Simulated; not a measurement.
# ThTe2 (rutile): the equilibrium volume

Aim: the volume at which the pressure of ThTe2 (rutile) vanishes. This structure was made by substitution into a known type, so it needn't be the compound's stable form.

Method: DFT PBEsol, scalar-relativistic, plane waves, PAW.

1 further run of the same task is left out (set aside as unsound or not needed).

## (1) Starting point

The structure is tetragonal, space group P4_2/mnm (No. 136). The conventional cell has a = 7.715 Å, b = 7.715 Å, c = 4.969 Å, α = 90.00°, β = 90.00°, γ = 90.00°. Th (site symmetry mmm) has 6 Te at 3.27 to 3.33 Å as nearest neighbours. Te (site symmetry m2m) has 3 Th at 3.27 to 3.33 Å as nearest neighbours.

Coordinates:

```
CELL_PARAMETERS angstrom
7.71520 0.00000 0.00000
0.00000 7.71520 0.00000
0.00000 0.00000 4.96863
ATOMIC_POSITIONS crystal
Th 0.00000 0.00000 0.00000
Th 0.50000 0.50000 0.50000
Te 0.30496 0.30496 0.00000
Te 0.80496 0.19504 0.50000
Te 0.19504 0.80496 0.50000
Te 0.69504 0.69504 0.00000
```

## (2) The first run (PBEsol, 4×4×4 mesh)

Contents of input.yaml:

```yaml
crystal:
  lattice:
    - [7.7152024956, 0.0, 0.0]
    - [0.0, 7.7152024956, 0.0]
    - [0.0, 0.0, 4.9686293846]
  atoms:
    - { symbol: Th, position: [0.0, 0.0, 0.0] }
    - { symbol: Th, position: [0.5, 0.5, 0.5] }
    - { symbol: Te, position: [0.30496, 0.30496, 0.0] }
    - { symbol: Te, position: [0.80496, 0.19504, 0.5] }
    - { symbol: Te, position: [0.19504, 0.80496, 0.5] }
    - { symbol: Te, position: [0.69504, 0.69504, 0.0] }
basis:
  ecutwfc: 420
  ecutrho_ratio: 4
kpoints:
  mp_grid: { grid: [4, 4, 4] }
hamiltonian:
  xc: pbesol
scf:
  occupations: { method: gaussian, width: 0.05 }
output:
  forces: true
  stress: true
  eigenvalues: true
```

Standard output, cut to the lines that bear on the results:

```text
Warning: RAYON_NUM_THREADS=4 ignored (pool sized by the plan → 4); use --threads N
[...]
Pseudopotentials: kind: paw
Pseudopotential: Th, paw, valence charge 12, recommended cutoff 420 eV (normal), Th.paw
Pseudopotential: Te, paw, valence charge 16, recommended cutoff 420 eV (normal), Te.paw
Functional definition: PBEsol
[...]
Crystal: 6 atoms, lattice volume = 295.754 Å³
Basis set: ecut = 420 eV, 5709 PW (Γ), exchange–correlation on 108×108×72 points (8 copies of the dense FFT grid, shifted against one another)
Bands: 53, of which v1, the nominal top of the filled ones, is band 44 counted from 1 (43 counted from 0)
Symmetry: 16 space group operations
[...]
SCF converged after 7 iterations
Free energy (F): -53722.814887 eV
[...]
E sigma→0 (E₀):  -53722.814887 eV
Fermi energy:    5.963993 eV
[...]
--- Forces (eV/Å), atoms counted from 1 ---
  atom   1  Th     0.00000000     0.00000000     0.00000000
  atom   2  Th     0.00000000    -0.00000000     0.00000000
  atom   3  Te     0.20870079     0.20870079     0.00000000
  atom   4  Te     0.20870079    -0.20870079     0.00000000
  atom   5  Te    -0.20870079     0.20870079     0.00000000
  atom   6  Te    -0.20870079    -0.20870079     0.00000000
[...]
--- Stress (GPa, compression-positive) ---
       -5.933894       0.000000       0.000000
        0.000000      -5.933894       0.000000
        0.000000       0.000000      -7.744907
  P = ⅓ Tr σ = -6.5376 GPa (-65.376 kbar)
--- Band table (eV; the first three rows and the last of 18) ---
[...]
```

Wall time 18 s (4 threads of an x86-64 CPU, shared host); peak memory 0.85 GiB.

Read off: volume 49.292 Å³/atom, pressure -6.54 GPa, gap on the mesh 0.69 eV.

## (3) Shape and atoms relaxed at this volume (PBEsol, 4×4×4 mesh)

Edit input.yaml of step 2 so:

```diff
@@ -25 +25,5 @@
   eigenvalues: true
+relax:
+  f_tol: 0.04
+  max_steps: 40
+  cell: { stress_tol: 0.4, fix: [volume] }
```

Standard output:

```text
Warning: RAYON_NUM_THREADS=4 ignored (pool sized by the plan → 4); use --threads N
Engine: dft, x86_64-unknown-linux-gnu
[... 4 set-up lines as earlier in the session ...]
  exchange = pbesol_x
  correlation = pbesol_c
Crystal: 6 atoms, lattice volume = 295.754 Å³
Basis set: ecut = 420 eV, 5709 PW (Γ), exchange–correlation on 108×108×72 points (8 copies of the dense FFT grid, shifted against one another)
Bands: 53, of which v1, the nominal top of the filled ones, is band 44 counted from 1 (43 counted from 0)
[... 1 set-up line as earlier in the session ...]
Space group: P42/mnm (ITA 136), of the structure as read, at distance tolerance 6.7e-5 Å
k-points: 18 of 64
Non-local potential: Th, projectors of the file, l = 0: 3, l = 1: 2, l = 2: 2, l = 3: 3
Non-local potential: Te, projectors of the file, l = 0: 2, l = 1: 2, l = 2: 2, l = 3: 2
PAW form: soft (Blöchl's): semilocal exchange-correlation on the pseudo side does not see the compensation charge
PAW frozen core: Th, regenerated for the run's functional, and the local potential with it (the file was generated under x = pbe(κ = 0.804, μ = 0.2195149727645171), c = pbe(β = 0.06672455060314922))
PAW frozen core: Te, regenerated for the run's functional, and the local potential with it (the file was generated under x = pbe(κ = 0.804, μ = 0.2195149727645171), c = pbe(β = 0.06672455060314922))
PAW one-centre angular grid: Th, 590 points (default); XC on 64 Gauss nodes
PAW one-centre angular grid: Te, 590 points (default); XC on 64 Gauss nodes
Initial density: superposition of atomic densities (neutral atoms: chi_scale 0, normalization atom), corrected by the library's trained network
Initial wavefunctions: pseudopotential atomic-orbital guess
Functional: x = pbesol(κ = 0.804, μ = 0.12345679012345678), c = pbesol(β = 0.046)
SCF iter   1: F=—  HF=-53722.817859 eV  |F-HF|=—  |Δ(HF+E_count)|=         —  Δρ=2.34e-3  dr2=1.74e-2  ethr=1.77e-3  ⟨swp⟩=6.9  Hψ=3324  notcnv=0
preconditioner: auto → Resta (q_TF=auto, 2.229 Å⁻¹)  ε∞=6.7  [insulator: Δε(μ)=0.664 eV  Ē_g=5.102 eV  σ=0.050 eV  W_gap=1.00  n_scr=62 (ndim 8)  ℏωp=12.2 eV  f_vac=0.128  D(μ)=0.00/eV (n_scr^D=0)  ε∞_Penn≈6.7]
SCF iter   2: F=—  HF=-53722.812496 eV  |F-HF|=—  |Δ(HF+E_count)|=   5.36e-3  Δρ=1.25e-3  dr2=2.53e-3  ethr=1.98e-5  ⟨swp⟩=3.8  Hψ=2164  notcnv=0  defer=40
SCF iter   3: F=—  HF=-53722.814220 eV  |F-HF|=—  |Δ(HF+E_count)|=   1.72e-3  Δρ=4.73e-4  dr2=5.49e-4  ethr=2.87e-6  ⟨swp⟩=2.5  Hψ=1509  notcnv=0  defer=40
SCF iter   4: F=—  HF=-53722.814689 eV  |F-HF|=—  |Δ(HF+E_count)|=   4.69e-4  Δρ=9.07e-5  dr2=3.33e-5  ethr=6.24e-7  ⟨swp⟩=2.0  Hψ=1129  notcnv=0  defer=40
SCF iter   5: F=—  HF=-53722.814879 eV  |F-HF|=—  |Δ(HF+E_count)|=   1.90e-4  Δρ=2.73e-5  dr2=5.09e-6  ethr=3.79e-8  ⟨swp⟩=2.0  Hψ=1189  notcnv=0  defer=22
SCF iter   6: F=—  HF=-53722.814887 eV  |F-HF|=—  |Δ(HF+E_count)|=   7.32e-6  Δρ=7.85e-6  dr2=6.11e-7  ethr=5.79e-9  ⟨swp⟩=2.0  Hψ=1206  notcnv=0  defer=20
SCF iter   7: F=-53722.814887 eV  HF=-53722.814887 eV  |F-HF|=1.37e-8  |Δ(HF+E_count)|=   2.83e-7  Δρ=3.43e-6  dr2=4.49e-8  ethr=1.14e-10  ⟨swp⟩=13.1  Hψ=4952  notcnv=0
SCF 1 converged in 7 iterations: F = -53722.814887 eV  dr2 = 4.49e-8
relax step   1: F+E_penalty+E_count = -53722.81488705 eV  Δ(F+E_penalty+E_count) = +0.000e0 eV  max|allowed force component| = 2.087e-1 eV/Å  Δτ_max = 0.0000 Å  P = -6.538 GPa  Ω = 295.754 Å³  fix = [volume]  reactions: volume -6.538 GPa  (7 SCF iters, dr2 threshold 1.00e-7 eV, accepted)
[... 13 lines left out ...]
relax step   2: F+E_penalty+E_count = -53722.89948497 eV  Δ(F+E_penalty+E_count) = -8.460e-2 eV  max|allowed force component| = 1.257e-1 eV/Å  Δτ_max = 0.0362 Å  P = -6.143 GPa  Ω = 295.754 Å³  energy of the carried Pulay correction = -4.213e-18 eV  fix = [volume]  reactions: volume -6.143 GPa  (7 SCF iters, dr2 threshold 6.00e-7 eV, accepted)
[... 12 lines left out ...]
relax step   3: F+E_penalty+E_count = -53722.94474503 eV  Δ(F+E_penalty+E_count) = -4.526e-2 eV  max|allowed force component| = 3.437e-2 eV/Å  Δτ_max = 0.0485 Å  P = -5.058 GPa  Ω = 295.754 Å³  fix = [volume]  reactions: volume -5.058 GPa  (8 SCF iters, dr2 threshold 6.00e-7 eV, accepted)
[... 10 lines left out ...]
relax step   4: F+E_penalty+E_count = -53722.94484753 eV  Δ(F+E_penalty+E_count) = -1.025e-4 eV  max|allowed force component| = 3.443e-2 eV/Å  Δτ_max = 0.0000 Å  P = -5.058 GPa  Ω = 295.754 Å³  fix = [volume]  reactions: volume -5.058 GPa  stress off target by 2.44e-1 GPa on what of the cell is left free  SCF on the basis re-selected at this cell (its energy is not comparable with the rows above)  (5 SCF iters)
basis re-selected at this cell: Δ(F+E_penalty+E_count) = -1.025e-4 eV, ΔP = +0.000 GPa vs the last step (what re-selecting the basis moved, of the pressure what is left beyond the Pulay correction that the steps carried, after the strain that the cell walked since its last selection, with what the two solves' SCF thresholds leave and, on support functions, any second-order correction that the steps lacked; it is no measure of the basis error at this ecutwfc). The dense FFT grid was sized anew with the basis: this SCF ran on 54×54×32 points, the steps before it on 54×54×36, so part of this shift can come from that change (see relax.cell in the input reference). This SCF's stress stands 2.44e-1 GPa from its target on what of the cell is left free (relax.cell.stress_tol is 4.00e-1 GPa) and its largest allowed force component is 3.44e-2 eV/Å (relax.f_tol is 4.00e-2 eV/Å): within both
SCF converged after 5 iterations
Free energy (F): -53722.944848 eV
Harris-Foulkes:  -53722.944847 eV  (|F-HF|=3.60e-8)
Internal energy: -53722.944848 eV  (E = F + TS)
E sigma→0 (E₀):  -53722.944848 eV
Fermi energy:    5.740794 eV
--- Per-component energies (eV) ---
  E_band       = -1447.999082
  E_kinetic    = 1160.289151
  E_local      = -8077.720744  (includes V_loc(G=0)·N_el)
  E_nonlocal   = -907.438540
  E_hartree    = 4380.066529
  E_xc         = -1256.692821
  E_vxc        = -760.727767  (∫ρ·V_xc dr)
  E_paw        = -42090.469496  (= ΣΔE_a)
  E_vpaw       = -1622.537144  (= ΣTr[D̂ρ^β])
  E_aug_tail   = -0.000776  (compensation charges beyond the density's cutoff)
  E_ewald      = -6932.752070
  E_core_change = 1.773918  (= ΣΔE_core)
  E_smearing   = -0.000000  (= −TS)
  E_closure    = -0.000000  (closes the sum)
  Σ components = -53722.944848   (vs F -53722.944848, Δ=0.00e0)
--- Forces (eV/Å), atoms counted from 1 ---
  atom   1  Th     0.00000000     0.00000000     0.00000000
  atom   2  Th     0.00000000     0.00000000     0.00000000
  atom   3  Te    -0.03442824    -0.03442824     0.00000000
  atom   4  Te    -0.03442824     0.03442824     0.00000000
  atom   5  Te     0.03442824    -0.03442824     0.00000000
  atom   6  Te     0.03442824     0.03442824     0.00000000
  max |Σ_I F_I| component: 6.94e-18 eV/Å
--- Stress (GPa, compression-positive) ---
       -5.179449       0.000000       0.000000
        0.000000      -5.179449       0.000000
        0.000000       0.000000      -4.814110
  P = ⅓ Tr σ = -5.0577 GPa (-50.577 kbar)
--- Band table (eV; the first three rows and the last of 18) ---
  k-point 0: bands = ["-34.8079", "-34.8076", "-30.2671", "-30.2669", "-30.2666", "-30.2666", "-30.2660", "-30.2660", "-30.2657", "-30.2657", "-30.2535", "-30.2535", "-30.2535", "-30.2531", "-30.2344", "-30.2344", "-30.2336", "-30.2336", "-30.2296", "-30.2295", "-30.2295", "-30.2293", "-12.6693", "-12.6693", "-12.6080", "-12.6080", "-12.5670", "-12.5605", "-5.0104", "-4.6487", "-4.2364", "-4.2364", "1.7593", "2.4866", "3.1821", "3.3019", "3.3019", "3.8352", "3.8352", "4.3671", "4.7054", "4.7458", "4.7458", "5.2588", "6.2228", "6.4860", "6.9813", "6.9813", "7.0376", "7.0826", "7.0944", "7.0975", "7.0975"]
[... 3 lines left out ...]
--- Relaxed structure (3 steps of the walk, 3 accepted, 1 SCFs on fresh bases) ---
  F+E_penalty+E_count = -53722.94484753 eV   max|allowed force component| = 3.443e-2 eV/Å   (the final SCF, on the basis selected at the relaxed cell)
  cell:  # Å, volume = 295.7544 Å³
    - [7.936783429497031, -8.920805122756922e-34, 0.0]
    - [-8.920805122756922e-34, 7.936783429497031, 0.0]
    - [0.0, 0.0, 4.6950714092326375]
  atoms:
    - { symbol: Th, position: [-1.4989656045676278e-19, -7.494828022838162e-20, 0.0] }
    - { symbol: Th, position: [0.5, 0.5, 0.5] }
    - { symbol: Te, position: [0.3127267493893298, 0.3127267493893298, 0.0] }
    - { symbol: Te, position: [0.8127267493893299, 0.1872732506106702, 0.5] }
    - { symbol: Te, position: [0.1872732506106702, 0.8127267493893299, 0.5] }
    - { symbol: Te, position: [0.6872732506106703, 0.6872732506106703, 0.0] }
```

Run time: 84 s. Hardware: 4 threads of an x86-64 CPU, shared host; peak memory 0.89 GiB.

Step by step:

```
step  energy from step 1 (meV/atom)  largest force component (eV/Å)  pressure (GPa)  volume (Å³/atom)
   1                            0.0                           0.209           -6.54            49.292
   2                          -14.1                           0.126           -6.14            49.292
   3                          -21.6                           0.034           -5.06            49.292
   4                          -21.7                           0.034           -5.06            49.292
```

Step 1 is the start. Step 4 repeats the geometry before it on a plane-wave basis chosen anew for the final cell, which leaves the energy as it was. The run keeps the 16 symmetry operations that it found, so it can't reach a distortion that breaks them.

Result: volume 49.292 Å³/atom, pressure -5.06 GPa, mesh gap 0.96 eV.

(Continued in part 2 of 3.)
